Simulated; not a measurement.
# BaGe2: the cost of one run

Program: an electronic-structure code. Level of theory: DFT PBE, scalar-relativistic, plane waves, PAW. These are calculated values, not measurements.

2 further runs of the same task are left out: 2 set aside as unsound or not needed.

**1. The starting structure**

It takes space group I4/mmm (No. 139, tetragonal). The conventional cell has a = 4.123 Å, b = 4.123 Å, c = 6.806 Å, α = 90.00°, β = 90.00°, γ = 90.00°. Around Sr (site symmetry 4/mmm) lie 10 C at 2.77 to 2.98 Å. C (site symmetry 4mm) has 1 C at 1.26 Å as nearest neighbours.

Structure file:

```cif
data_structure
_symmetry_space_group_name_H-M 'P 1'
_symmetry_Int_Tables_number 1
_cell_length_a 4.4810
_cell_length_b 4.4810
_cell_length_c 4.4810
_cell_angle_alpha 125.217
_cell_angle_beta 125.217
_cell_angle_gamma 81.179
_cell_volume 57.85
loop_
_atom_site_label
_atom_site_type_symbol
_atom_site_fract_x
_atom_site_fract_y
_atom_site_fract_z
_atom_site_occupancy
Sr1 Sr 0.00000 0.00000 0.00000 1
C1 C 0.40735 0.40735 0.00000 1
C2 C 0.59265 0.59265 0.00000 1
```

It is the result of an earlier relaxation at this level (volume 19.28 Å³/atom; gap on the mesh: 1.70 eV).

**2. C → Ge, Sr → Ba: the starting cell**

The start of BaGe2: fractional positions of relaxed SrC2, cell scaled by 1.200, a guess from tabulated radii.

**3. Probe: one point at the start (BaGe2)**

input.yaml

```yaml
crystal:
  lattice:
    - [-2.4738478696, 2.4738478696, 4.0833286524]
    - [2.4738478696, -2.4738478696, 4.0833286524]
    - [2.4738478696, 2.4738478696, -4.0833286524]
  atoms:
    - { symbol: Ba, position: [0.0, 0.0, 0.0] }
    - { symbol: Ge, position: [0.4073486936, 0.4073486936, 0.0] }
    - { symbol: Ge, position: [0.5926513064, 0.5926513064, 0.0] }
basis:
  ecutwfc: 420
kpoints:
  mp_grid: { grid: [6, 6, 6] }
hamiltonian:
  xc: pbe
scf:
  occupations: { method: gaussian, width: 0.1 }
output:
  forces: true
  stress: true
  eigenvalues: true
```

Q: Estimate wall time and peak memory on 1 thread of an x86-64 CPU, shared host.

About 3.3 s, with a peak of 0.45 GiB.
